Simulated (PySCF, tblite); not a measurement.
# CH11BN2Si2: geometry, infrared bands and NMR shifts

What infrared bands and NMR shifts should CH11BN2Si2 (`NB(N)[SiH2]C[SiH3]`) show?

Programs: tblite 0.8.0 and PySCF 2.14.0, with density-fitted response routines of our own. Each step states its level of theory. These are calculated values for one molecule in the gas phase, unless marked as measured. Atoms are numbered from 0 throughout.

### 1 The molecule as given

17 atoms, charge 0, multiplicity 1; geometry from: force field or distance geometry start.

Bonds of the start (Å): N0–B1 1.53, B1–N2 1.52, B1–Si3 1.96, Si3–C4 1.86, C4–Si5 1.86, N0–H6 1.02, N0–H7 1.04, N2–H8 1.03, N2–H9 1.06, Si3–H10 1.46, Si3–H11 1.48, C4–H12 1.11, C4–H13 1.10, Si5–H14 1.49, Si5–H15 1.47, Si5–H16 1.48.

### 2 Optimising the geometry with GFN2-xTB

Job settings and geometry (Å):

```
{"job": {"kind": "relax", "xc": "GFN2-xTB", "basis": "xTB"}, "charge": 0, "multiplicity": 1}
N     -2.427200    -1.221900     0.761900
B     -1.335800    -0.159300     0.654200
N     -1.809100     1.282500     0.714700
Si    -0.011300    -0.502200    -0.743100
C      1.703600    -0.698300    -0.049200
Si     2.397500     0.900700     0.608500
H     -2.095000    -2.109000     1.149800
H     -3.240700    -0.799800     1.249600
H     -2.282600     1.521600     1.601600
H     -2.414200     1.471600    -0.130300
H     -0.017500     0.591900    -1.711900
H     -0.366400    -1.728200    -1.489200
H      2.352500    -0.996600    -0.904400
H      1.793100    -1.515600     0.677000
H      1.730600     1.313300     1.871900
H      2.159100     1.919400    -0.421500
H      3.856400     0.742100     0.800100
```

Command:

```console
> OMP_NUM_THREADS=1 python probes_run.py task.json out
```

The driver reads the jobs from task.json and runs them one after another.

Log:

```text
step      E/eV     max force
  0    -496.58745    3.330
  1    -496.96486    2.218
  2    -497.22176    2.058
  3    -497.29805    0.876
  4    -497.37128    0.678
  5    -497.44593    1.294
  6    -497.49351    1.136
  7    -497.55580    0.580
  8    -497.60252    0.636
  9    -497.65200    0.826
 10    -497.69887    0.836
 11    -497.74552    0.704
 12    -497.80160    0.813
 13    -497.84445    1.448
 14    -497.91198    1.336
 15    -497.96767    0.877
 16    -498.02029    0.729
 17    -498.04506    0.643
 18    -498.08266    0.655
 19    -498.09430    0.306
 20    -498.11055    0.376
 21    -498.12516    0.334
 22    -498.13591    0.413
 23    -498.14499    0.297
 24    -498.15769    0.177
 25    -498.16470    0.175
 26    -498.16888    0.168
 27    -498.17200    0.124
 28    -498.17443    0.090
 29    -498.17633    0.104
 30    -498.17763    0.091
 31    -498.17849    0.078
 32    -498.17927    0.063
 33    -498.18023    0.070
 34    -498.18096    0.071
 35    -498.18143    0.052
 36    -498.18181    0.046
 37    -498.18229    0.061
 38    -498.18289    0.064
 39    -498.18337    0.048
 40    -498.18365    0.041
 41    -498.18385    0.041
 42    -498.18416    0.053
 43    -498.18466    0.077
 44    -498.18533    0.077
 45    -498.18599    0.047
 46    -498.18651    0.043
 47    -498.18699    0.061
 48    -498.18756    0.069
 49    -498.18821    0.059
 50    -498.18890    0.056
 51    -498.18958    0.058
 52    -498.19025    0.073
 53    -498.19088    0.057
 54    -498.19150    0.057
 55    -498.19222    0.067
 56    -498.19320    0.112
 57    -498.19446    0.128
 58    -498.19577    0.089
 59    -498.19683    0.074
 60    -498.19769    0.076
 61    -498.19837    0.075
 62    -498.19882    0.050
 63    -498.19906    0.037
 64    -498.19924    0.040
 65    -498.19948    0.068
 66    -498.19977    0.069
 67    -498.19998    0.039
 68    -498.20009    0.025
 69    -498.20015    0.023
 70    -498.20024    0.035
 71    -498.20036    0.037
 72    -498.20047    0.027
 73    -498.20057    0.024
 74    -498.20067    0.031
 75    -498.20085    0.054
 76    -498.20119    0.071
 77    -498.20164    0.063
 78    -498.20203    0.035
 79    -498.20226    0.033
 80    -498.20241    0.037
 81    -498.20259    0.037
 82    -498.20283    0.031
 83    -498.20302    0.026
 84    -498.20311    0.019
 85    -498.20315    0.016
 86    -498.20319    0.013
 87    -498.20325    0.015
 88    -498.20332    0.020
 89    -498.20338    0.018
 90    -498.20343    0.018
 91    -498.20346    0.020
 92    -498.20351    0.021
 93    -498.20360    0.028
 94    -498.20370    0.027
 95    -498.20376    0.015
 96    -498.20379    0.012
 97    -498.20381    0.013
 98    -498.20386    0.021
 99    -498.20393    0.028
100    -498.20402    0.027
101    -498.20408    0.017
102    -498.20412    0.015
103    -498.20416    0.014
104    -498.20422    0.023
105    -498.20431    0.027
106    -498.20438    0.019
107    -498.20442    0.009
```

Along the way: (not every step is listed)

```
step  energy from step 0 (eV)  largest force (eV/Å)
   0                   0.0000                3.3303
   1                  -0.3774                2.2183
   2                  -0.6343                2.0582
   3                  -0.7106                0.8762
   4                  -0.7838                0.6778
   5                  -0.8585                1.2943
   6                  -0.9061                1.1358
   7                  -0.9683                0.5802
   8                  -1.0151                0.6364
  17                  -1.4576                0.6433
  26                  -1.5814                0.1682
  35                  -1.5940                0.0516
  44                  -1.5979                0.0769
  53                  -1.6034                0.0570
  62                  -1.6114                0.0501
  71                  -1.6129                0.0366
  80                  -1.6150                0.0370
  89                  -1.6159                0.0176
  98                  -1.6164                0.0207
 102                  -1.6167                0.0151
 103                  -1.6167                0.0141
 104                  -1.6168                0.0235
 105                  -1.6169                0.0274
 106                  -1.6169                0.0187
 107                  -1.6170                0.0094
```

Close pairs (by a distance rule), those that changed most:

```
  bond  before (Å)  after (Å)  change (Å)
 N0–B1       1.527      1.406      -0.121
 B1–N2       1.519      1.405      -0.113
Si3–C4       1.860      1.921      +0.060
 N2–H9       1.056      1.004      -0.053
 N0–H7       1.038      1.007      -0.031
C4–Si5       1.863      1.890      +0.027
 N2–H8       1.033      1.007      -0.027
C4–H12       1.114      1.090      -0.024
```

The final coordinates are the input of the step that follows.

### 3 Infrared spectrum with GFN2-xTB

Job settings and geometry (Å):

```
{"job": {"kind": "ir", "xc": "GFN2-xTB", "basis": "xTB"}, "charge": 0, "multiplicity": 1}
N     -2.179103    -1.144799     1.123723
B     -1.504509    -0.150609     0.393590
N     -1.821962     1.190242     0.669333
Si    -0.147959    -0.605636    -0.946410
C      1.613193    -0.666994    -0.182593
Si     2.183292     0.930995     0.649970
H     -2.039121    -2.128401     0.982318
H     -2.870220    -0.946922     1.828566
H     -2.488776     1.475813     1.367414
H     -1.381103     1.966967     0.211684
H     -0.039302     0.333890    -2.087945
H     -0.318889    -1.925642    -1.605850
H      2.327887    -0.943438    -0.957451
H      1.642036    -1.471729     0.553558
H      1.277981     1.284939     1.750104
H      2.203965     2.035381    -0.314554
H      3.535591     0.777973     1.204096
```

Log:

```text
mode    cm-1     km/mol
  1      11.0      0.02
  2      41.7      0.77
  3      92.6      0.08
  4     126.5      0.13
  5     180.9      0.23
  6     199.4      1.80
  7     325.7      0.13
  8     400.6      0.86
  9     402.1      3.29
 10     447.0     48.93
 11     489.7     30.45
 12     497.4    219.50
 13     509.8      0.41
 14     512.4     79.95
 15     536.5     44.92
 16     564.6     10.41
 17     587.2      3.63
 18     648.0     38.09
 19     704.7    150.83
 20     748.1    409.76
 21     796.9    230.89
 22     801.1    187.12
 23     808.5    174.67
 24     820.8    201.38
 25     823.6     42.23
 26     831.4    357.86
 27     904.0     23.82
 28    1019.2      5.14
 29    1126.3     63.10
 30    1255.3     67.95
 31    1345.6    183.80
 32    1463.0      0.44
 33    1542.2    141.39
 34    1551.5     26.71
 35    2073.4    543.58
 36    2101.5    288.02
 37    2205.3    465.24
 38    2218.0    374.18
 39    2233.3    246.94
 40    2963.2     49.71
 41    2980.9     28.87
 42    3477.6      1.46
 43    3479.3     15.44
 44    3544.1      1.39
 45    3549.0      9.17
```

Which atoms move in the most intense modes:

```
cm⁻¹  km/mol                                  atoms
 748   409.8  H10 22 %, H11 16 %, C4 16 %, Si3 13 %
 797   230.9                     H15 44 %, H14 32 %
 831   357.9                     H11 41 %, H10 40 %
2073   543.6                     H11 85 %, H10 11 %
2102   288.0                     H10 86 %, H11 11 %
2205   465.2                     H16 84 %, H14 11 %
2218   374.2                               H14 81 %
2233   246.9                               H15 88 %
```

### 4 NMR shieldings: PBE0/pcSseg-1

Same as in step 3 but for these lines:

```diff
@@ -1,2 +1,2 @@
-{"job": {"kind": "ir", "xc": "GFN2-xTB", "basis": "xTB"}, "charge": 0, "multiplicity": 1}
+{"job": {"kind": "nmr", "xc": "PBE0", "basis": "pcSseg-1"}, "charge": 0, "multiplicity": 1}
 N     -2.179103    -1.144799     1.123723
```

With the program's defaults for keys left out, this is: GIAO PBE0/pcSseg-1 NMR shielding, non-relativistic, gas phase.

Log:

```text
coarse grid: 14368 points
cycle   1  E = -757.5418311630  dE =  3.066e-01  |g| = 5.725e-01  |ddm| = 3.541e+00
cycle   2  E = -757.5085493903  dE =  3.328e-02  |g| = 6.926e-01  |ddm| = 9.734e-01
cycle   3  E = -757.6186599587  dE = -1.101e-01  |g| = 4.860e-02  |ddm| = 5.599e-01
cycle   4  E = -757.6191863267  dE = -5.264e-04  |g| = 1.841e-02  |ddm| = 6.081e-02
cycle   5  E = -757.6192766251  dE = -9.030e-05  |g| = 3.620e-03  |ddm| = 2.258e-02
cycle   6  E = -757.6192805544  dE = -3.929e-06  |g| = 7.111e-04  |ddm| = 5.952e-03
final grid: 127344 points
cycle   7  E = -757.6445657576  dE = -2.532e-05  |g| = 8.551e-03  |ddm| = 2.389e-02
cycle   8  E = -757.6445557306  dE =  1.003e-05  |g| = 1.102e-02  |ddm| = 1.379e-02
cycle   9  E = -757.6445815841  dE = -2.585e-05  |g| = 4.654e-04  |ddm| = 7.388e-03
cycle  10  E = -757.6445816349  dE = -5.085e-08  |g| = 1.710e-04  |ddm| = 6.702e-04
cycle  11  E = -757.6445816427  dE = -7.833e-09  |g| = 3.410e-05  |ddm| = 2.188e-04
cycle  12  E = -757.6445816429  dE = -1.619e-10  |g| = 2.123e-05  |ddm| = 3.864e-05
converged SCF energy = -757.6445816429

GIAO shielding tensors (ppm)
atom      isotropic    diamagn.    paramagn.     s11        s22        s33       span
  0 N      187.393     315.828    -128.434    122.769    201.875    237.537    114.768
  1 B       75.022     199.289    -124.267     48.135     56.372    120.558     72.423
  2 N      184.187     317.792    -133.604    117.550    201.876    233.136    115.585
  3 Si     423.300     882.035    -458.735    404.028    415.451    450.422     46.394
  4 C      201.634     256.814     -55.180    190.858    200.235    213.809     22.951
  5 Si     422.754     880.132    -457.377    394.254    399.925    474.083     79.829
  6 H       28.991      31.617      -2.626     22.897     27.119     36.958     14.060
  7 H       28.993      30.312      -1.319     23.654     25.907     37.418     13.764
  8 H       28.914      31.197      -2.283     23.759     25.728     37.254     13.494
  9 H       29.086      33.336      -4.251     23.306     27.642     36.309     13.003
 10 H       27.871      30.457      -2.586     24.953     25.932     32.728      7.775
 11 H       27.636      30.171      -2.534     24.036     25.731     33.142      9.106
 12 H       31.800      30.781       1.019     26.061     28.796     40.543     14.482
 13 H       32.055      32.469      -0.414     27.004     29.467     39.693     12.688
 14 H       27.685      30.227      -2.541     23.715     27.689     31.651      7.936
 15 H       27.907      29.810      -1.902     24.773     26.085     32.865      8.092
 16 H       27.581      28.784      -1.203     23.883     25.109     33.752      9.870
```

Wall time 28 s (1 thread of Arm Neoverse V2, shared host); peak memory 0.77 GiB.

Shifts follow as δ = σ(reference) − σ, with reference shieldings (ppm) from runs at the same level and on the same kind of geometry: 1H TMS 31.72, 13C TMS 186.9, 29Si TMS 349.2, 15N NH3 267.7, 11B BF3·OEt2 100.1. The references are single molecules in the gas phase, so shifts against H2O, NH3, PH3, H3PO4 or CFCl3 are not on the usual liquid scales and can be off by tens of ppm. Atoms listed in one row are averaged.

```
         atoms                            environment  σ (ppm)  δ (ppm)  δ scaled to CDCl3
            C4                 sp3 CH2 bonded to 2 Si    201.6    -14.7              -16.3
 H14, H15, H16      hydrogen on a silicon bonded to C    27.72     3.99                  –
      H10, H11   hydrogen on a silicon bonded to C, B    27.75     3.96                  –
H6, H7, H8, H9     hydrogen on a nitrogen bonded to B    29.00     2.72                  –
      H12, H13  hydrogen on an sp3 CH2 bonded to 2 Si    31.93    -0.21              -0.09
        N0, N2              nitrogen bonded to B, 2 H    185.8     81.9                  –
            B1                boron bonded to 2 N, Si     75.0     25.0                  –
           Si5               silicon bonded to C, 3 H    422.8    -73.6                  –
           Si3            silicon bonded to C, B, 2 H    423.3    -74.1                  –
```

The scaled column applies a straight-line fit of computed shieldings to shifts measured in CDCl3 (root-mean-square error 0.16 ppm for H, 1.9 ppm for C).

Charges from the same density, by scheme (e):

```
 atoms  Mulliken    IAO  Hirshfeld  ESP fit
N0, N2     -0.47  -0.57      -0.26    -1.01
    B1      0.22   0.02       0.08     0.53
   Si3      0.41   0.57       0.25     0.27
    C4     -0.83  -0.81      -0.25    -0.32
   Si5      0.47   0.60       0.30     0.40
```

Mayer bond orders: N0–B1 1.24, B1–N2 1.23, B1–Si3 0.92, Si3–C4 0.91, C4–Si5 0.94.

### 5 Results

```
                                                               quantity                        value
                              strongest single infrared mode (GFN2-xTB)        2073 cm⁻¹, 544 km/mol
                                           zero-point energy (GFN2-xTB)                77.1 kcal/mol
                                 13C shifts against TMS (PBE0/pcSseg-1)                    -14.7 ppm
 1H shifts against TMS (PBE0/pcSseg-1, means over atoms taken as alike)  3.99, 3.96, 2.72, -0.21 ppm
15N shifts against NH3 (PBE0/pcSseg-1, means over atoms taken as alike)                     81.9 ppm
                            11B shifts against BF3·OEt2 (PBE0/pcSseg-1)                     25.0 ppm
                                29Si shifts against TMS (PBE0/pcSseg-1)             -73.6, -74.1 ppm
```

In words: The optimisation took 107 steps and gained 1.617 eV; among the close pairs (by a distance rule), N0–B1 changed most, from 1.527 to 1.406 Å. No mode is imaginary among the 45: a minimum at this level. The strongest single mode, at 2073 cm⁻¹, moves mainly H11. Unscaled tight-binding wavenumbers are off by several per cent, some by more. Its intensities can rank the bands wrongly. At PBE0/pcSseg-1: The widest tensor belongs to N0, N2: span 115 ppm, with a paramagnetic part of -131 ppm.
